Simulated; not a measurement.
# Zr2N: one candidate of a structure search

Aim: relax a trial structure of Zr2N and see where it ends.

Program: an electronic-structure code. Level of theory: DFT PBE, scalar-relativistic, plane waves, PAW. These are calculated values, not measurements.

### Step 1. The structure to begin with

The structure is orthorhombic, space group Imm2 (No. 44). The conventional cell has a = 4.732 Å, b = 5.503 Å, c = 3.679 Å, α = 90.00°, β = 90.00°, γ = 90.00°. Around Zr (site symmetry m) lie 1 N at 1.56 Å. N (site symmetry mm2) is surrounded by 2 Zr at 1.56 Å.

Structure file:

```
Zr N
1.0
    -2.36623    2.75152    1.83929
     2.36623   -2.75152    1.83929
     2.36623    2.75152   -1.83929
Zr N
2 1
Direct
  0.68895 0.45618 0.23277
  0.22341 0.45618 0.76723
  0.81305 0.31305 0.50000
```

The cell is invented: random cell by space group and Wyckoff sites (Imm2, No. 44). Lengths come from tabulated atomic sizes and are only a guess.

### Step 2. A first look at the guess

The input, input.yaml:

```yaml
crystal:
  lattice:
    - [-2.36623234, 2.75152127, 1.83928763]
    - [2.36623234, -2.75152127, 1.83928763]
    - [2.36623234, 2.75152127, -1.83928763]
  atoms:
    - { symbol: Zr, position: [0.68894689, 0.45617773, 0.23276916] }
    - { symbol: Zr, position: [0.22340856, 0.45617773, 0.76723084] }
    - { symbol: "N", position: [0.81304761, 0.31304761, 0.5] }
basis:
  ecutwfc: 420
kpoints:
  mp_grid: { grid: [6, 6, 6] }
hamiltonian:
  xc: pbe
scf:
  occupations: { method: gaussian, width: 0.1 }
  lower_state_search: "off"
output:
  forces: true
  stress: true
  eigenvalues: true
```

The run is started by

```
> dft run input.yaml --threads 1 --pin off --max-ram 2560MiB --backend cpu --events-out ev --progress --plain --runs-dir out
```

Log, cut to the lines that bear on the results:

```text
Warning: RAYON_NUM_THREADS=1 ignored (pool sized by the plan → 1); use --threads N
[...]
Pseudopotentials: kind: paw
Pseudopotential: Zr, paw, valence charge 12, recommended cutoff 420 eV (normal), Zr.paw
Pseudopotential: N, paw, valence charge 5, recommended cutoff 420 eV (normal), N.paw
Functional definition: PBE
[...]
Crystal: 3 atoms, lattice volume = 47.900 Å³
Basis set: ecut = 420 eV, 925 PW (Γ), exchange–correlation on 60×60×60 points (8 copies of the dense FFT grid, shifted against one another)
Bands: 19, of which v1, the nominal top of the filled ones, is band 15 counted from 1 (14 counted from 0)
Symmetry: 4 space group operations
Space group: Imm2 (ITA 44), of the structure as read, at distance tolerance 3.6e-5 Å
[...]
Free energy (F): -8744.110993 eV
[...]
E sigma→0 (E₀):  -8744.103104 eV
Entropy (-TS):   -0.015779 eV (-5.260 meV/atom)
Fermi energy:    15.220070 eV
[...]
--- Forces (eV/Å), atoms counted from 1 ---
  atom   1  Zr     0.00000000   -15.37321287     6.70728111
  atom   2  Zr     0.00000000    15.37321287     6.70728111
  atom   3  N      0.00000000     0.00000000   -13.41465465
[...]
--- Stress (GPa, compression-positive) ---
       15.474067       0.000000       0.000000
        0.000000     214.885983       0.000000
        0.000000       0.000000      30.551833
  P = ⅓ Tr σ = 86.9706 GPa (869.706 kbar)
--- Band table (eV; the first three rows and the last of 46) ---
  k-point 0: bands = ["-33.6072", "-33.0428", "-14.5965", "-12.4948", "-11.5538", "-11.0016", "-10.9475", "-10.8565", "1.6990", "7.3758", "8.3436", "11.0004", "11.9303", "13.6981", "14.3808", "17.1144", "18.6226", "20.1963", "20.2470"]
[...]
```

Wall time 1.6 s (1 thread of AMD EPYC 9R45 (Zen 5), shared host); peak memory 0.38 GiB.

From the probe: pressure 87.0 GPa, largest force 16.77 eV/Å, gap on this mesh none (metal). A cheap, loose relaxation comes first.

### Step 3. Coarse relaxation

Edit input.yaml of step 2 so:

```diff
@@ -22 +22,6 @@
   eigenvalues: true
+relax:
+  adjacent_minimum: "off"
+  f_tol: 0.04
+  max_steps: 70
+  cell: { stress_tol: 0.4 }
```

The run is started by

```
> dft run input.yaml --threads 1 --pin off --max-ram 2560MiB --backend cpu --events-out ev --progress --plain --runs-dir out
```

Log:

```text
Warning: RAYON_NUM_THREADS=1 ignored (pool sized by the plan → 1); use --threads N
Engine: dft, x86_64-unknown-linux-gnu
Pseudopotentials: kind: paw
Pseudopotential: Zr, paw, valence charge 12, recommended cutoff 420 eV (normal), Zr.paw
Pseudopotential: N, paw, valence charge 5, recommended cutoff 420 eV (normal), N.paw
Functional definition: PBE
  parameter kappa = 0.804
  parameter beta = 0.06672455060314922
  exchange = pbe_x(kappa = kappa, mu = beta*pi^2/3)
  correlation = pbe_c(beta = beta)
Crystal: 3 atoms, lattice volume = 47.900 Å³
Basis set: ecut = 420 eV, 925 PW (Γ), exchange–correlation on 60×60×60 points (8 copies of the dense FFT grid, shifted against one another)
Bands: 19, of which v1, the nominal top of the filled ones, is band 15 counted from 1 (14 counted from 0)
Symmetry: 4 space group operations
Space group: Imm2 (ITA 44), of the structure as read, at distance tolerance 3.6e-5 Å
k-points: 46 of 216 (time reversal used)
Non-local potential: Zr, projectors of the file, l = 0: 3, l = 1: 2, l = 2: 2, l = 3: 2
Non-local potential: N, projectors of the file, l = 0: 2, l = 1: 2, l = 2: 1
PAW form: soft (Blöchl's): semilocal exchange-correlation on the pseudo side does not see the compensation charge
PAW one-centre angular grid: Zr, 590 points (default); XC on 64 Gauss nodes
PAW one-centre angular grid: N, 110 points (default); XC on 64 Gauss nodes
Initial density: superposition of atomic densities (neutral atoms: chi_scale 0, normalization atom), corrected by the library's trained network
Initial wavefunctions: pseudopotential atomic-orbital guess
Functional: x = pbe(κ = 0.804, μ = 0.2195149727645171), c = pbe(β = 0.06672455060314922)
SCF iter   1: F=—  HF=-8744.125368 eV  |F-HF|=—  |Δ(HF+E_count)|=         —  Δρ=1.77e-2  dr2=9.57e-2  ethr=1.77e-3  ⟨swp⟩=5.0  Hψ=4001  notcnv=0
preconditioner: auto → Kerker (q_TF=auto, 2.509 Å⁻¹)  [metal: Δε(μ)=0.031 eV  Ē_g=7.320 eV  σ=0.100 eV  W_gap=0.17  n_scr=14 (ndim 8)  ℏωp=19.3 eV  f_vac=0.000  D(μ)=3.19/eV (n_scr^D=34)]
SCF iter   2: F=—  HF=-8744.106043 eV  |F-HF|=—  |Δ(HF+E_count)|=   1.93e-2  Δρ=7.19e-3  dr2=1.12e-2  ethr=3.30e-4  ⟨swp⟩=2.0  Hψ=1522  notcnv=0
SCF iter   3: F=—  HF=-8744.110482 eV  |F-HF|=—  |Δ(HF+E_count)|=   4.44e-3  Δρ=2.90e-3  dr2=2.38e-3  ethr=3.87e-5  ⟨swp⟩=1.9  Hψ=1122  notcnv=0
SCF iter   4: F=—  HF=-8744.111001 eV  |F-HF|=—  |Δ(HF+E_count)|=   5.19e-4  Δρ=4.88e-4  dr2=1.27e-4  ethr=8.22e-6  ⟨swp⟩=2.5  Hψ=1481  notcnv=0
SCF iter   5: F=—  HF=-8744.110999 eV  |F-HF|=—  |Δ(HF+E_count)|=   2.42e-6  Δρ=8.58e-5  dr2=4.18e-6  ethr=4.36e-7  ⟨swp⟩=2.6  Hψ=1244  notcnv=0
SCF iter   6: F=—  HF=-8744.110993 eV  |F-HF|=—  |Δ(HF+E_count)|=   5.68e-6  Δρ=2.24e-5  dr2=3.03e-7  ethr=1.44e-8  ⟨swp⟩=2.7  Hψ=1374  notcnv=0
SCF iter   7: F=-8744.110993 eV  HF=-8744.110993 eV  |F-HF|=3.91e-9  |Δ(HF+E_count)|=   1.37e-8  Δρ=5.52e-6  dr2=2.07e-8  ethr=3.45e-10  ⟨swp⟩=4.5  Hψ=3128  notcnv=0
SCF 1 converged in 7 iterations: F = -8744.110993 eV  dr2 = 2.07e-8
relax step   1: F+E_penalty+E_count = -8744.11099327 eV  Δ(F+E_penalty+E_count) = +0.000e0 eV  max|allowed force component| = 1.537e1 eV/Å  Δτ_max = 0.0000 Å  P = +86.971 GPa  Ω = 47.900 Å³  (7 SCF iters, dr2 threshold 1.00e-7 eV, accepted)
Crystal: 3 atoms, lattice volume = 51.006 Å³
Basis set: ecut = 420 eV, 977 PW (Γ), exchange–correlation on 60×60×60 points (8 copies of the dense FFT grid, shifted against one another)
Initial density: handed on by an earlier stage of this run
Initial wavefunctions: those handed on with the density
SCF iter   1: F=—  HF=-8748.639411 eV  |F-HF|=—  |Δ(HF+E_count)|=         —  Δρ=4.78e-2  dr2=1.07e0  ethr=3.10e-3  ⟨swp⟩=6.7  Hψ=4387  notcnv=0
preconditioner: auto → Kerker (q_TF=auto, 2.483 Å⁻¹)  [metal: Δε(μ)=0.020 eV  Ē_g=6.548 eV  σ=0.100 eV  W_gap=0.11  n_scr=14 (ndim 8)  ℏωp=18.7 eV  f_vac=0.000  D(μ)=3.88/eV (n_scr^D=46)]
SCF iter   2: F=—  HF=-8748.390956 eV  |F-HF|=—  |Δ(HF+E_count)|=   2.48e-1  Δρ=1.22e-2  dr2=6.49e-2  ethr=3.10e-3  ⟨swp⟩=2.0  Hψ=1736  notcnv=0  defer=2
SCF iter   3: F=—  HF=-8748.374362 eV  |F-HF|=—  |Δ(HF+E_count)|=   1.66e-2  Δρ=6.25e-3  dr2=1.85e-2  ethr=2.24e-4  ⟨swp⟩=1.4  Hψ=1025  notcnv=0  defer=2
SCF iter   4: F=—  HF=-8748.368785 eV  |F-HF|=—  |Δ(HF+E_count)|=   5.58e-3  Δρ=1.03e-3  dr2=4.48e-4  ethr=6.38e-5  ⟨swp⟩=2.9  Hψ=1537  notcnv=0  defer=2
SCF iter   5: F=—  HF=-8748.368792 eV  |F-HF|=—  |Δ(HF+E_count)|=   6.57e-6  Δρ=1.64e-4  dr2=1.42e-5  ethr=1.54e-6  ⟨swp⟩=2.2  Hψ=1190  notcnv=0  defer=2
SCF iter   6: F=—  HF=-8748.368790 eV  |F-HF|=—  |Δ(HF+E_count)|=   2.02e-6  Δρ=3.33e-5  dr2=5.18e-7  ethr=4.89e-8  ⟨swp⟩=2.6  Hψ=1472  notcnv=0  defer=2
SCF iter   7: F=-8748.368790 eV  HF=-8748.368790 eV  |F-HF|=3.37e-10  |Δ(HF+E_count)|=   9.86e-8  Δρ=6.83e-6  dr2=2.64e-8  ethr=1.03e-9  ⟨swp⟩=5.2  Hψ=3824  notcnv=0
SCF 2 converged in 7 iterations: F = -8748.368790 eV  dr2 = 2.64e-8
relax step   2: F+E_penalty+E_count = -8748.36878987 eV  Δ(F+E_penalty+E_count) = -4.258e0 eV  max|allowed force component| = 7.031e0 eV/Å  Δτ_max = 0.0609 Å  P = +41.428 GPa  Ω = 51.006 Å³  energy of the carried Pulay correction = -4.985e-3 eV  (7 SCF iters, dr2 threshold 3.00e-7 eV, accepted)
Crystal: 3 atoms, lattice volume = 53.698 Å³
Basis set: ecut = 420 eV, 1033 PW (Γ), exchange–correlation on 60×60×60 points (8 copies of the dense FFT grid, shifted against one another)
iter 1 solved again at ethr=8.03e-4 eV; its pass at ethr=3.10e-3 eV (dr2=2.33e-1 eV) is discarded
SCF iter   1: F=—  HF=-8750.383642 eV  |F-HF|=—  |Δ(HF+E_count)|=         —  Δρ=2.26e-2  dr2=2.33e-1  ethr=8.03e-4  ⟨swp⟩=1.0  Hψ=5830  notcnv=0
preconditioner: auto → Kerker (q_TF=auto, 2.462 Å⁻¹)  [metal: Δε(μ)=0.015 eV  Ē_g=6.445 eV  σ=0.100 eV  W_gap=0.09  n_scr=14 (ndim 8)  ℏωp=18.3 eV  f_vac=0.000  D(μ)=2.58/eV (n_scr^D=16)]
SCF iter   2: F=—  HF=-8750.333337 eV  |F-HF|=—  |Δ(HF+E_count)|=   5.03e-2  Δρ=1.02e-2  dr2=4.82e-2  ethr=8.03e-4  ⟨swp⟩=2.0  Hψ=1355  notcnv=0
SCF iter   3: F=—  HF=-8750.321807 eV  |F-HF|=—  |Δ(HF+E_count)|=   1.15e-2  Δρ=4.17e-3  dr2=8.03e-3  ethr=1.66e-4  ⟨swp⟩=2.0  Hψ=1240  notcnv=0
SCF iter   4: F=—  HF=-8750.320103 eV  |F-HF|=—  |Δ(HF+E_count)|=   1.70e-3  Δρ=9.96e-4  dr2=4.66e-4  ethr=2.77e-5  ⟨swp⟩=2.2  Hψ=1208  notcnv=0
SCF iter   5: F=—  HF=-8750.320104 eV  |F-HF|=—  |Δ(HF+E_count)|=   1.18e-6  Δρ=1.67e-4  dr2=1.46e-5  ethr=1.61e-6  ⟨swp⟩=2.6  Hψ=1420  notcnv=0
SCF iter   6: F=—  HF=-8750.320099 eV  |F-HF|=—  |Δ(HF+E_count)|=   4.81e-6  Δρ=4.24e-5  dr2=1.06e-6  ethr=5.02e-8  ⟨swp⟩=2.6  Hψ=1524  notcnv=0
SCF iter   7: F=-8750.320099 eV  HF=-8750.320099 eV  |F-HF|=9.97e-9  |Δ(HF+E_count)|=   1.24e-8  Δρ=8.78e-6  dr2=3.98e-8  ethr=1.03e-9  ⟨swp⟩=5.2  Hψ=3901  notcnv=0
SCF 3 converged in 7 iterations: F = -8750.320099 eV  dr2 = 3.98e-8
relax step   3: F+E_penalty+E_count = -8750.32009894 eV  Δ(F+E_penalty+E_count) = -1.951e0 eV  max|allowed force component| = 4.315e0 eV/Å  Δτ_max = 0.1202 Å  P = +17.780 GPa  Ω = 53.698 Å³  energy of the carried Pulay correction = -9.059e-3 eV  (7 SCF iters, dr2 threshold 3.00e-7 eV, accepted)
[... from here on, the SCF cycles and remarks between the steps are left out ...]
relax step   4: F+E_penalty+E_count = -8751.47236001 eV  Δ(F+E_penalty+E_count) = -1.152e0 eV  max|allowed force component| = 2.426e0 eV/Å  Δτ_max = 0.1965 Å  P = +0.944 GPa  Ω = 54.857 Å³  energy of the carried Pulay correction = -1.075e-2 eV  (7 SCF iters, dr2 threshold 3.00e-7 eV, accepted)
relax step   5: F+E_penalty+E_count = -8752.20793973 eV  Δ(F+E_penalty+E_count) = -7.356e-1 eV  max|allowed force component| = 2.015e0 eV/Å  Δτ_max = 0.2000 Å  P = -3.655 GPa  Ω = 52.427 Å³  energy of the carried Pulay correction = -7.162e-3 eV  (7 SCF iters, dr2 threshold 3.00e-7 eV, accepted)
relax step   6: F+E_penalty+E_count = -8752.86226329 eV  Δ(F+E_penalty+E_count) = -6.543e-1 eV  max|allowed force component| = 1.342e0 eV/Å  Δτ_max = 0.1968 Å  P = -2.456 GPa  Ω = 49.708 Å³  energy of the carried Pulay correction = -2.940e-3 eV  (7 SCF iters, dr2 threshold 3.00e-7 eV, accepted)
relax step   7: F+E_penalty+E_count = -8752.83073127 eV  Δ(F+E_penalty+E_count) = +3.153e-2 eV  max|allowed force component| = 2.176e0 eV/Å  Δτ_max = 0.1952 Å  P = +12.047 GPa  Ω = 46.869 Å³  energy of the carried Pulay correction = +1.728e-3 eV  (7 SCF iters, dr2 threshold 3.00e-7 eV, rejected (line search))
relax step   8: F+E_penalty+E_count = -8753.05575282 eV  Δ(F+E_penalty+E_count) = -1.935e-1 eV  max|allowed force component| = 4.937e-1 eV/Å  Δτ_max = 0.0723 Å  P = +0.186 GPa  Ω = 49.009 Å³  energy of the carried Pulay correction = -1.816e-3 eV  (8 SCF iters, accepted)
relax step   9: F+E_penalty+E_count = -8753.11878008 eV  Δ(F+E_penalty+E_count) = -6.303e-2 eV  max|allowed force component| = 1.807e-1 eV/Å  Δτ_max = 0.0385 Å  P = +2.507 GPa  Ω = 48.894 Å³  energy of the carried Pulay correction = -1.629e-3 eV  (6 SCF iters, dr2 threshold 3.00e-7 eV, accepted)
relax step  10: F+E_penalty+E_count = -8753.17537644 eV  Δ(F+E_penalty+E_count) = -5.660e-2 eV  max|allowed force component| = 2.249e-1 eV/Å  Δτ_max = 0.0021 Å  P = +1.726 GPa  Ω = 50.021 Å³  energy of the carried Pulay correction = -3.438e-3 eV  (6 SCF iters, dr2 threshold 3.00e-7 eV, accepted)
relax step  11: F+E_penalty+E_count = -8753.22298413 eV  Δ(F+E_penalty+E_count) = -4.761e-2 eV  max|allowed force component| = 3.120e-1 eV/Å  Δτ_max = 0.0107 Å  P = +0.335 GPa  Ω = 51.492 Å³  energy of the carried Pulay correction = -5.737e-3 eV  (6 SCF iters, dr2 threshold 3.00e-7 eV, accepted)
relax step  12: F+E_penalty+E_count = -8753.22791284 eV  Δ(F+E_penalty+E_count) = -4.929e-3 eV  max|allowed force component| = 1.841e-1 eV/Å  Δτ_max = 0.0174 Å  P = -0.200 GPa  Ω = 52.780 Å³  energy of the carried Pulay correction = -7.695e-3 eV  (6 SCF iters, dr2 threshold 3.00e-7 eV, accepted)
relax step  13: F+E_penalty+E_count = -8753.23175325 eV  Δ(F+E_penalty+E_count) = -3.840e-3 eV  max|allowed force component| = 4.230e-2 eV/Å  Δτ_max = 0.0106 Å  P = -0.074 GPa  Ω = 51.953 Å³  energy of the carried Pulay correction = -6.444e-3 eV  (6 SCF iters, dr2 threshold 3.00e-7 eV, accepted)
relax step  14: F+E_penalty+E_count = -8753.23322567 eV  Δ(F+E_penalty+E_count) = -1.472e-3 eV  max|allowed force component| = 1.542e-2 eV/Å  Δτ_max = 0.0017 Å  P = -0.106 GPa  Ω = 52.268 Å³  energy of the carried Pulay correction = -6.922e-3 eV  (5 SCF iters, dr2 threshold 3.00e-7 eV, accepted)
relax step  15: F+E_penalty+E_count = -8753.26909060 eV  Δ(F+E_penalty+E_count) = -3.586e-2 eV  max|allowed force component| = 2.286e-2 eV/Å  Δτ_max = 0.0000 Å  P = +0.560 GPa  Ω = 52.268 Å³  stress off target by 1.02e0 GPa  SCF on the basis re-selected at this cell (its energy is not comparable with the rows above)  (6 SCF iters)
relax step  16: F+E_penalty+E_count = -8753.27006164 eV  Δ(F+E_penalty+E_count) = -9.710e-4 eV  max|allowed force component| = 2.199e-2 eV/Å  Δτ_max = 0.0055 Å  P = -0.364 GPa  Ω = 52.969 Å³  energy of the carried Pulay correction = -8.679e-4 eV  (5 SCF iters, dr2 threshold 3.00e-7 eV, accepted)
relax step  17: F+E_penalty+E_count = -8753.27057106 eV  Δ(F+E_penalty+E_count) = -5.094e-4 eV  max|allowed force component| = 6.328e-4 eV/Å  Δτ_max = 0.0020 Å  P = +0.001 GPa  Ω = 52.814 Å³  energy of the carried Pulay correction = -6.718e-4 eV  (4 SCF iters, dr2 threshold 3.00e-7 eV, accepted)
iter 1 solved again at ethr=8.90e-8 eV; its pass at ethr=3.10e-3 eV (dr2=2.58e-5 eV) is discarded
SCF iter   1: F=—  HF=-8753.271197 eV  |F-HF|=—  |Δ(HF+E_count)|=         —  Δρ=4.82e-5  dr2=3.56e-7  ethr=8.90e-8  ⟨swp⟩=3.4  Hψ=6151  notcnv=0
preconditioner: auto → Kerker (q_TF=auto, 2.469 Å⁻¹)  [metal: Δε(μ)=0.015 eV  Ē_g=6.532 eV  σ=0.100 eV  W_gap=0.08  n_scr=16 (ndim 8)  ℏωp=18.4 eV  f_vac=0.000  D(μ)=2.11/eV (n_scr^D=16)]
SCF iter   2: F=—  HF=-8753.271216 eV  |F-HF|=—  |Δ(HF+E_count)|=   1.89e-5  Δρ=2.49e-5  dr2=1.57e-7  ethr=1.23e-9  ⟨swp⟩=2.1  Hψ=1192  notcnv=0
SCF iter   3: F=—  HF=-8753.271216 eV  |F-HF|=—  |Δ(HF+E_count)|=   2.31e-7  Δρ=9.15e-6  dr2=3.67e-8  ethr=5.42e-10  ⟨swp⟩=2.0  Hψ=1045  notcnv=0
SCF iter   4: F=—  HF=-8753.271216 eV  |F-HF|=—  |Δ(HF+E_count)|=   6.02e-9  Δρ=2.33e-6  dr2=2.41e-9  ethr=1.27e-10  ⟨swp⟩=2.0  Hψ=1138  notcnv=0
SCF iter   5: F=-8753.271216 eV  HF=-8753.271216 eV  |F-HF|=7.28e-12  |Δ(HF+E_count)|=   1.29e-9  Δρ=2.54e-7  dr2=1.58e-11  ethr=6.62e-12  ⟨swp⟩=4.0  Hψ=2648  notcnv=0
SCF 18 converged in 5 iterations: F = -8753.271216 eV  dr2 = 1.58e-11
relax step  18: F+E_penalty+E_count = -8753.27121592 eV  Δ(F+E_penalty+E_count) = -6.449e-4 eV  max|allowed force component| = 6.245e-4 eV/Å  Δτ_max = 0.0000 Å  P = +0.002 GPa  Ω = 52.814 Å³  stress off target by 2.76e-2 GPa  SCF on the basis re-selected at this cell (its energy is not comparable with the rows above)  (5 SCF iters)
basis re-selected at this cell: Δ(F+E_penalty+E_count) = -6.449e-4 eV, ΔP = +0.002 GPa vs the last step (what re-selecting the basis moved, of the pressure what is left beyond the Pulay correction that the steps carried, after the strain that the cell walked since its last selection, with what the two solves' SCF thresholds leave and, on support functions, any second-order correction that the steps lacked; it is no measure of the basis error at this ecutwfc). This SCF's stress stands 2.76e-2 GPa from its target on what of the cell is left free (relax.cell.stress_tol is 4.00e-1 GPa) and its largest allowed force component is 6.24e-4 eV/Å (relax.f_tol is 4.00e-2 eV/Å): within both
SCF converged after 5 iterations
Free energy (F): -8753.271216 eV
Harris-Foulkes:  -8753.271216 eV  (|F-HF|=7.28e-12)
Internal energy: -8753.260678 eV  (E = F + TS)
E sigma→0 (E₀):  -8753.265947 eV
Entropy (-TS):   -0.010538 eV (-3.513 meV/atom)
Fermi energy:    13.697578 eV
--- Per-component energies (eV) ---
  E_band       = -183.000730
  E_kinetic    = 797.552280
  E_local      = -1518.829542  (includes V_loc(G=0)·N_el)
  E_nonlocal   = 205.611609
  E_hartree    = 485.506500
  E_xc         = -384.046125
  E_vxc        = -459.159766  (∫ρ·V_xc dr)
  E_paw        = -6034.795904  (= ΣΔE_a)
  E_vpaw       = -179.188432  (= ΣTr[D̂ρ^β])
  E_aug_tail   = 0.000142  (compensation charges beyond the density's cutoff)
  E_ewald      = -2304.259639
  E_smearing   = -0.010538  (= −TS)
  E_closure    = 0.000000  (closes the sum)
  Σ components = -8753.271216   (vs F -8753.271216, Δ=0.00e0)
--- Forces (eV/Å), atoms counted from 1 ---
  atom   1  Zr     0.00000000     0.00052376     0.00031223
  atom   2  Zr     0.00000000    -0.00052376     0.00031223
  atom   3  N      0.00000000     0.00000000    -0.00062450
  max |Σ_I F_I| component: 4.42e-8 eV/Å
--- Stress (GPa, compression-positive) ---
        0.007373       0.000000       0.000000
        0.000000       0.027039       0.000000
        0.000000       0.000000      -0.027631
  P = ⅓ Tr σ = 0.0023 GPa (0.023 kbar)
--- Band table (eV; the first three rows and the last of 46) ---
  k-point 0: bands = ["-35.2364", "-35.0282", "-13.7689", "-13.5882", "-12.9304", "-12.9170", "-12.8753", "-12.8540", "-0.8015", "8.3406", "8.4260", "9.2267", "10.5634", "11.9625", "14.4079", "15.1068", "15.6274", "16.7199", "18.0063"]
  k-point 1: bands = ["-35.2228", "-35.0416", "-13.7329", "-13.5465", "-12.9864", "-12.9292", "-12.9195", "-12.8535", "-0.7433", "8.2754", "8.5250", "9.2920", "11.0628", "12.1727", "14.5218", "14.6357", "15.9829", "16.5294", "17.1760"]
  k-point 2: bands = ["-35.1862", "-35.0777", "-13.6396", "-13.4287", "-13.1231", "-13.0673", "-12.9243", "-12.8526", "-0.6283", "8.1590", "8.8742", "9.4290", "12.1135", "12.6645", "14.0150", "15.2814", "15.4748", "15.8996", "16.2518"]
  k-point 45: bands = ["-35.1360", "-35.1240", "-13.9523", "-13.7197", "-13.0532", "-12.8287", "-12.7964", "-12.7276", "-0.5176", "8.2278", "9.5773", "9.7955", "11.7998", "12.4027", "13.2071", "15.0833", "15.5778", "15.8071", "17.4245"]
--- Relaxed structure (16 steps of the walk, 15 accepted, 2 SCFs on fresh bases) ---
  F+E_penalty+E_count = -8753.27121592 eV   max|allowed force component| = 6.245e-4 eV/Å   (the final SCF, on the basis selected at the relaxed cell)
  cell:  # Å, volume = 52.8140 Å³
    - [-2.7350822817737805, 3.0420237744330554, 1.5869247449419421]
    - [2.7350822817737805, -3.0420237744330554, 1.5869247449419421]
    - [2.7350822817737805, 3.0420237744330554, -1.5869247449419421]
  atoms:
    - { symbol: Zr, position: [0.8324563861827882, 0.5751303572329803, 0.25732602894980766] }
    - { symbol: Zr, position: [0.31780432828317284, 0.5751303572329804, 0.7426739710501924] }
    - { symbol: N, position: [0.5751423505340391, 0.07514235053403902, 0.5] }
```

It took 34 s on 1 thread of AMD EPYC 9R45 (Zen 5), shared host; peak memory 0.41 GiB.

Step by step:

```
step  E - E(step 1) (eV/cell)  largest force component (eV/Å)  pressure (GPa)  volume (Å³)
   1                   0.0000                         15.3732           86.97        47.90
   2                  -4.2578                          7.0314           41.43        51.01
   3                  -6.2091                          4.3149           17.78        53.70
   4                  -7.3614                          2.4256            0.94        54.86
   5                  -8.0969                          2.0152           -3.65        52.43
   6                  -8.7513                          1.3424           -2.46        49.71
   7                  -8.7197                          2.1759           12.05        46.87
   8                  -8.9448                          0.4937            0.19        49.01
   9                  -9.0078                          0.1807            2.51        48.89
  10                  -9.0644                          0.2249            1.73        50.02
  11                  -9.1120                          0.3120            0.34        51.49
  12                  -9.1169                          0.1841           -0.20        52.78
  13                  -9.1208                          0.0423           -0.07        51.95
  14                  -9.1222                          0.0154           -0.11        52.27
  15                  -9.1581                          0.0229            0.56        52.27
  16                  -9.1591                          0.0220           -0.36        52.97
  17                  -9.1596                          0.0006            0.00        52.81
  18                  -9.1602                          0.0006            0.00        52.81
```

Step 1 is the start. Steps 15, 18 each repeat the geometry before them on a plane-wave basis chosen anew, so the energy can jump there without any move. Step 7 was tried and not accepted.

Lengths and angles in the start's conventional setting:

|  | before | after | change |
| --- | --- | --- | --- |
| a (Å) | 4.732 | 5.470 | +15.6 % |
| b (Å) | 5.503 | 6.084 | +10.6 % |
| c (Å) | 3.679 | 3.174 | -13.7 % |
| volume (Å³/atom) | 15.97 | 17.60 | +10.3 % |
| shortest distance (Å) | 1.562 | 2.168 | +38.8 % |
| space group (0.01 Å) | Imm2 | Immm | changed |

(Part 1 of 3 ends here.)
